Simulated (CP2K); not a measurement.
# CH3BFNO (SMILES NC1(F)BO1) at PBE0/TZV2P-MOLOPT-PBE0-GTH (core potential)

What is the energy change on altering one bond length of CH3BFNO at PBE0/TZV2P-MOLOPT-PBE0-GTH (core potential)? 

The results are computed with CP2K 2026.2.

## (1) The molecule

The species is CH3BFNO (8 atoms), meant as a singlet with charge 0. As SMILES, `NC1(F)BO1`. Geometry: relaxed at PBE0-D4/def2-TZVP. This is one conformer, not always the lowest.

Bond lengths: N1–C2 1.387 Å, C2–F3 1.372 Å, C2–B4 1.510 Å, C2–O5 1.462 Å, B4–O5 1.335 Å, N1–H6 1.009 Å, N1–H7 1.013 Å, B4–H8 1.182 Å. Some angles: N1–C2–F3 113.8°, N1–C2–B4 127.1°, N1–C2–O5 115.3°, F3–C2–B4 118.6°, F3–C2–O5 108.3°, B4–C2–O5 53.3°, C2–B4–O5 61.5°, C2–O5–B4 65.2°, C2–N1–H6 112.2°, C2–N1–H7 112.6°.

## (2) A single-point energy at PBE0/TZV2P-MOLOPT-PBE0-GTH (core potential)

Input file molecule.xyz:

```xyz
8

N     -0.431000     1.148400     0.184600
C      0.054100    -0.061200    -0.289600
F      0.122100    -0.132700    -1.658300
B      0.337600    -1.307200     0.515100
O      1.346900    -0.473000     0.255300
H     -1.439500     1.170100     0.211400
H     -0.075300     1.941600    -0.336200
H      0.177200    -2.343100     1.061900
```

Input file mol.inp:

```
&GLOBAL
    PROJECT mol
    RUN_TYPE ENERGY
    PRINT_LEVEL MEDIUM
&END GLOBAL
&FORCE_EVAL
    METHOD QS
    &DFT
        BASIS_SET_FILE_NAME BASIS_MOLOPT_UZH
        BASIS_SET_FILE_NAME BASIS_ADMM_UZH
        POTENTIAL_FILE_NAME POTENTIAL_UZH
        &QS
            METHOD GPW
            EPS_DEFAULT 1.0E-10
        &END QS
        &MGRID
            CUTOFF 400
            REL_CUTOFF 50
            NGRIDS 4
        &END MGRID
        &POISSON
            PERIODIC NONE
            POISSON_SOLVER MULTIPOLE
        &END POISSON
        &SCF
            SCF_GUESS ATOMIC
            EPS_SCF 1.0E-06
            MAX_SCF 50
            &OT
                MINIMIZER CG
                PRECONDITIONER FULL_SINGLE_INVERSE
            &END OT
            &OUTER_SCF
                EPS_SCF 1.0E-06
                MAX_SCF 8
            &END OUTER_SCF
        &END SCF
        &XC
            &XC_FUNCTIONAL
                &PBE
                    SCALE_X 0.75
                    SCALE_C 1.0
                &END PBE
            &END XC_FUNCTIONAL
            &HF
                FRACTION 0.25
                &SCREENING
                    EPS_SCHWARZ 1.0E-09
                &END SCREENING
                &MEMORY
                    MAX_MEMORY 1050
                &END MEMORY
            &END HF
        &END XC
        &AUXILIARY_DENSITY_MATRIX_METHOD
            ADMM_TYPE ADMMS
            EXCH_CORRECTION_FUNC PBEX
        &END AUXILIARY_DENSITY_MATRIX_METHOD
        &PRINT
            &MOMENTS
                PERIODIC F
                REFERENCE COM
                MAX_MOMENT 1
            &END MOMENTS
            &MO_CUBES
                NLUMO 3
                NHOMO -1
                WRITE_CUBE F
            &END MO_CUBES
            &HIRSHFELD OFF
            &END HIRSHFELD
        &END PRINT
    &END DFT
    &SUBSYS
        &CELL
            ABC 9.8 11.3 9.7
            PERIODIC NONE
        &END CELL
        &TOPOLOGY
            COORD_FILE_NAME molecule.xyz
            COORD_FILE_FORMAT XYZ
            &CENTER_COORDINATES
            &END CENTER_COORDINATES
        &END TOPOLOGY
        &KIND N
            BASIS_SET ORB TZV2P-MOLOPT-PBE0-GTH-q5
            BASIS_SET AUX_FIT admm-tzp-q5
            POTENTIAL GTH-PBE0-q5
        &END KIND
        &KIND C
            BASIS_SET ORB TZV2P-MOLOPT-PBE0-GTH-q4
            BASIS_SET AUX_FIT admm-tzp-q4
            POTENTIAL GTH-PBE0-q4
        &END KIND
        &KIND F
            BASIS_SET ORB TZV2P-MOLOPT-PBE0-GTH-q7
            BASIS_SET AUX_FIT admm-tzp-q7
            POTENTIAL GTH-PBE0-q7
        &END KIND
        &KIND B
            BASIS_SET ORB TZV2P-MOLOPT-PBE0-GTH-q3
            BASIS_SET AUX_FIT admm-tzp-q3
            POTENTIAL GTH-PBE0-q3
        &END KIND
        &KIND O
            BASIS_SET ORB TZV2P-MOLOPT-PBE0-GTH-q6
            BASIS_SET AUX_FIT admm-tzp-q6
            POTENTIAL GTH-PBE0-q6
        &END KIND
        &KIND H
            BASIS_SET ORB TZV2P-MOLOPT-PBE0-GTH-q1
            BASIS_SET AUX_FIT admm-tzp-q1
            POTENTIAL GTH-PBE0-q1
        &END KIND
    &END SUBSYS
&END FORCE_EVAL
```

Started as:

```sh
OMP_NUM_THREADS=1 cp2k.psmp mol.inp > mol.out
```

What it wrote:

```text
CP2K| version string:                                       CP2K version 2026.2
[...]
 GLOBAL| Method name                                                        CP2K
[...]
 GLOBAL| Run type                                                         ENERGY
[...]
 DFT| Spin restricted Kohn-Sham (RKS) calculation                            RKS
 DFT| Multiplicity                                                             1
[...]
 DFT| Charge                                                                   0
[...]
 FUNCTIONAL| PBE:
 QS| Method:                                                                 GPW
[...]
 QS| Density cutoff [a.u.]:                                                200.0
[...]
 QS| Relative density cutoff [a.u.]:                                        25.0
[...]
                             - Atoms:                                          8
[...]
                             - Spherical basis functions:                    187
[...]
 Number of electrons:                                                         28
[...]
     1 OT CG       0.80E-01    6.4     0.12034143       -56.8992516046 -5.69E+01
[...]
    29 OT CG       0.10E+00    2.6     0.00000079       -60.4170700260 -2.32E-10
  *** SCF run converged in    29 steps ***
[...]
  Overlap energy of the core charge distribution:               0.00000191772776
  Self energy of the core charge distribution:               -155.40598013535873
  Core Hamiltonian energy:                                     45.00235726780429
  Hartree energy:                                              64.52366582091537
  Exchange-correlation energy:                                -11.18202270556253
  Hartree-Fock Exchange energy:                                -3.35509219156065
  Total energy:                                               -60.41707002603449
[...]
                     Mulliken Population Analysis
 #  Atom  Element  Kind  Atomic population                           Net charge
       1     N        1          5.152489                             -0.152489
       2     C        2          3.710869                              0.289131
       3     F        3          7.283866                             -0.283866
       4     B        4          2.836476                              0.163524
       5     O        5          6.195969                             -0.195969
       6     H        6          0.903672                              0.096328
       7     H        6          0.910427                              0.089573
       8     H        6          1.006232                             -0.006232
 # Total charge                             28.000000                 -0.000000
[...]
  Dipole moment [Debye]
    X= -0.1854772E+01 Y=  0.3896790E+00 Z=  0.6202597E+00  Total=      1.9941794
[...]
 HOMO - LUMO gap [eV] :    7.369814
 ENERGY| Total FORCE_EVAL ( QS ) energy [hartree]            -60.417070026034494
[...]
```

It took 2.1 min on 1 thread of Arm Neoverse V1, shared host; peak memory 0.98 GiB.

## (3) The distorted shape, same level

Input file molecule.inp:

```
&FORCE_EVAL
  METHOD QS
  &DFT
    BASIS_SET_FILE_NAME BASIS_MOLOPT_UZH
    BASIS_SET_FILE_NAME BASIS_ADMM_UZH
    POTENTIAL_FILE_NAME POTENTIAL_UZH
    CHARGE 0
    MULTIPLICITY 1
    &QS
      METHOD GPW
      EPS_DEFAULT 1.0E-10
    &END QS
    &MGRID
      CUTOFF 400
      REL_CUTOFF 50
      NGRIDS 4
    &END MGRID
    &POISSON
      PERIODIC NONE
      POISSON_SOLVER MULTIPOLE
    &END POISSON
    &SCF
      SCF_GUESS ATOMIC
      EPS_SCF 1.0E-06
      MAX_SCF 100
      ADDED_MOS 5
      &DIAGONALIZATION
        ALGORITHM STANDARD
      &END DIAGONALIZATION
      &MIXING
        METHOD DIRECT_P_MIXING
        ALPHA 0.4
      &END MIXING
    &END SCF
    &XC
      &XC_FUNCTIONAL
        &PBE
          SCALE_X 0.75
          SCALE_C 1.0
        &END PBE
      &END XC_FUNCTIONAL
      &HF
        FRACTION 0.25
        &SCREENING
          EPS_SCHWARZ 1.0E-09
          SCREEN_ON_INITIAL_P F
        &END SCREENING
        &INTERACTION_POTENTIAL
          POTENTIAL_TYPE COULOMB
        &END INTERACTION_POTENTIAL
        &MEMORY
          MAX_MEMORY 1050
        &END MEMORY
      &END HF
    &END XC
    &AUXILIARY_DENSITY_MATRIX_METHOD
      ADMM_TYPE ADMMS
      EXCH_CORRECTION_FUNC PBEX
    &END AUXILIARY_DENSITY_MATRIX_METHOD
    &PRINT
      &MOMENTS
        PERIODIC F
        REFERENCE COM
        MAX_MOMENT 1
      &END MOMENTS
      &MO ON
        ENERGIES T
        OCCUPATION_NUMBERS T
        NDIGITS 6
        &EACH
          QS_SCF 0
        &END EACH
        ADD_LAST NUMERIC
      &END MO
      &HIRSHFELD OFF
      &END HIRSHFELD
    &END PRINT
  &END DFT
  &SUBSYS
    &CELL
      ABC [angstrom] 9.9 11.5 9.7
      PERIODIC NONE
    &END CELL
    &COORD
      N     -0.503778     1.329872     0.255742
      C      0.054100    -0.061200    -0.289600
      F      0.122100    -0.132700    -1.658300
      B      0.337600    -1.307200     0.515100
      O      1.346900    -0.473000     0.255300
      H     -1.512278     1.351572     0.282542
      H     -0.148078     2.123072    -0.265058
      H      0.177200    -2.343100     1.061900
    &END COORD
    &TOPOLOGY
      &CENTER_COORDINATES
      &END CENTER_COORDINATES
    &END TOPOLOGY
    &KIND N
      BASIS_SET ORB TZV2P-MOLOPT-PBE0-GTH-q5
      BASIS_SET AUX_FIT admm-tzp-q5
      POTENTIAL GTH-PBE0-q5
    &END KIND
    &KIND C
      BASIS_SET ORB TZV2P-MOLOPT-PBE0-GTH-q4
      BASIS_SET AUX_FIT admm-tzp-q4
      POTENTIAL GTH-PBE0-q4
    &END KIND
    &KIND F
      BASIS_SET ORB TZV2P-MOLOPT-PBE0-GTH-q7
      BASIS_SET AUX_FIT admm-tzp-q7
      POTENTIAL GTH-PBE0-q7
    &END KIND
    &KIND B
      BASIS_SET ORB TZV2P-MOLOPT-PBE0-GTH-q3
      BASIS_SET AUX_FIT admm-tzp-q3
      POTENTIAL GTH-PBE0-q3
    &END KIND
    &KIND O
      BASIS_SET ORB TZV2P-MOLOPT-PBE0-GTH-q6
      BASIS_SET AUX_FIT admm-tzp-q6
      POTENTIAL GTH-PBE0-q6
    &END KIND
    &KIND H
      BASIS_SET ORB TZV2P-MOLOPT-PBE0-GTH-q1
      BASIS_SET AUX_FIT admm-tzp-q1
      POTENTIAL GTH-PBE0-q1
    &END KIND
  &END SUBSYS
&END FORCE_EVAL

&GLOBAL
  PROJECT molecule
  RUN_TYPE ENERGY
  PRINT_LEVEL MEDIUM
&END GLOBAL
```

Started as:

```sh
OMP_NUM_THREADS=1 cp2k.psmp molecule.inp > molecule.out
```

What it wrote (excerpt; [...] marks lines left out):

```text
CP2K| version string:                                       CP2K version 2026.2
[...]
 GLOBAL| Method name                                                        CP2K
[...]
 GLOBAL| Run type                                                         ENERGY
[...]
 DFT| Spin restricted Kohn-Sham (RKS) calculation                            RKS
 DFT| Multiplicity                                                             1
[...]
 DFT| Charge                                                                   0
[...]
 FUNCTIONAL| PBE:
 QS| Method:                                                                 GPW
[...]
 QS| Density cutoff [a.u.]:                                                200.0
[...]
 QS| Relative density cutoff [a.u.]:                                        25.0
[...]
                             - Atoms:                                          8
[...]
                             - Spherical basis functions:                    187
[...]
 Number of electrons:                                                         28
[...]
     1 P_Mix/Diag. 0.40E+00    6.4     1.58655507       -56.9556271447 -5.70E+01
[...]
    16 DIIS/Diag.  0.51E-06    2.7     0.00000040       -60.3955220420 -9.17E-12
  *** SCF run converged in    16 steps ***
[...]
  Overlap energy of the core charge distribution:               0.00000189228384
  Self energy of the core charge distribution:               -155.40598013535873
  Core Hamiltonian energy:                                     44.65407346375926
  Hartree energy:                                              64.79304347207031
  Exchange-correlation energy:                                -11.10795464638763
  Hartree-Fock Exchange energy:                                -3.32870608835089
  Total energy:                                               -60.39552204198383
[...]
                     Mulliken Population Analysis
 #  Atom  Element  Kind  Atomic population                           Net charge
       1     N        1          5.254388                             -0.254388
       2     C        2          3.686551                              0.313449
       3     F        3          7.259146                             -0.259146
[...]
  Dipole moment [Debye]
    X= -0.1594282E+01 Y= -0.4411608E-01 Z=  0.4661548E+00  Total=      1.6616197
 ENERGY| Total FORCE_EVAL ( QS ) energy [hartree]            -60.395522041983831
[...]
```

Run time: 50 s. Hardware: 1 thread of Arm Neoverse V1, shared host; peak memory 1 GiB.

## (4) What came out

Level: PBE0/TZV2P-MOLOPT-PBE0-GTH (core potential).

```
                                                         quantity         value
                                        first shape: total energy  -60.41707 Eh
                                       first shape: dipole moment        1.99 D
                                         first shape: HOMO energy      -8.12 eV
                                         first shape: LUMO energy      -0.75 eV
                                       first shape: HOMO–LUMO gap       7.37 eV
                                    distorted shape: total energy  -60.39552 Eh
                                   distorted shape: dipole moment        1.66 D
                                     distorted shape: HOMO energy      -7.88 eV
                                     distorted shape: LUMO energy      -0.93 eV
                                   distorted shape: HOMO–LUMO gap       6.95 eV
energy change with the N1–C2 bond stretched from 1.387 to 1.595 Å      0.586 eV
```

What this shows: With the N1–C2 bond stretched from 1.387 to 1.595 Å the energy rises by 0.59 eV (56.6 kJ/mol).
